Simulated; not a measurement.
Task: an active-space calculation of BrCu, with the Python package of the program (0.2.0). Give the script and its output. Settings: SC-NEVPT2, def2-SVP basis, multiplicity 1.

| atom | x (Å) | y (Å) | z (Å) |
| --- | --- | --- | --- |
| Cu | 1.2066 | -0.4531 | 0.6027 |
| Br | -1.1771 | 0.3929 | -0.5986 |

The script, `brcu_cas.py`:
```python
"""Static correlation in BrCu: natural occupations of an active space."""

import dft as az

geometry_ang = [
    ("Cu", [1.2066, -0.4531, 0.6027]),
    ("Br", [-1.1771, 0.3929, -0.5986]),
]
system = az.Crystal.molecule()
for symbol, xyz in geometry_ang:
    system = system.atom(symbol, xyz)

base = (
    system.calculation()
    .basis(gaussian="def2-SVP")
    .correlation(active_electrons=4, active_orbitals=4)  # correlation on top of the mean field
)
for method in ["sc_nevpt2"]:
    rep = (base if method is None else base.correlation(method)).run(threads=1).report
    space = rep["configurations"]
    state = space["states"][0]
    print(method or "casscf", f"total {rep['free_energy_ev'] / 27.211386246:.6f} Ha, active-space state {state['energy']['hartree']:.6f} Ha, mean field {rep['reference_energy_ev'] / 27.211386246:.6f} Ha")
    print("  determinants", state["n_determinants"], " natural occupations", [round(n, 3) for n in space["natural_occupations"]])
```

```console
$ python brcu_cas.py
RunWarning: the results are in doubt because another end's mean lies 0.163 eV lower, and its corrected mean 0.168 eV higher
sc_nevpt2 total -4211.431985 Ha, active-space state -4210.854888 Ha, mean field -4210.837450 Ha
  determinants 36  natural occupations [1.994, 1.971, 0.029, 0.006]
```
(Warnings from the package without file and line.)

What to keep in mind:
- Total energies depend on the basis set; only differences at equal settings carry meaning.
- The geometry is a force-field or estimated start, not a minimum of this method, and the basis set is short of its limit. The active space starts as a window about the frontier orbitals and is then optimised, not chosen by chemistry.
- A lower CASSCF solution was found and passed over, so the printed active-space state isn't the lowest.
- Run time: 12 s on 1 thread of Arm Neoverse V2 (shared host), peak memory 0.23 GiB.

(Lines on the test bed's own set-up are left out of the output.)
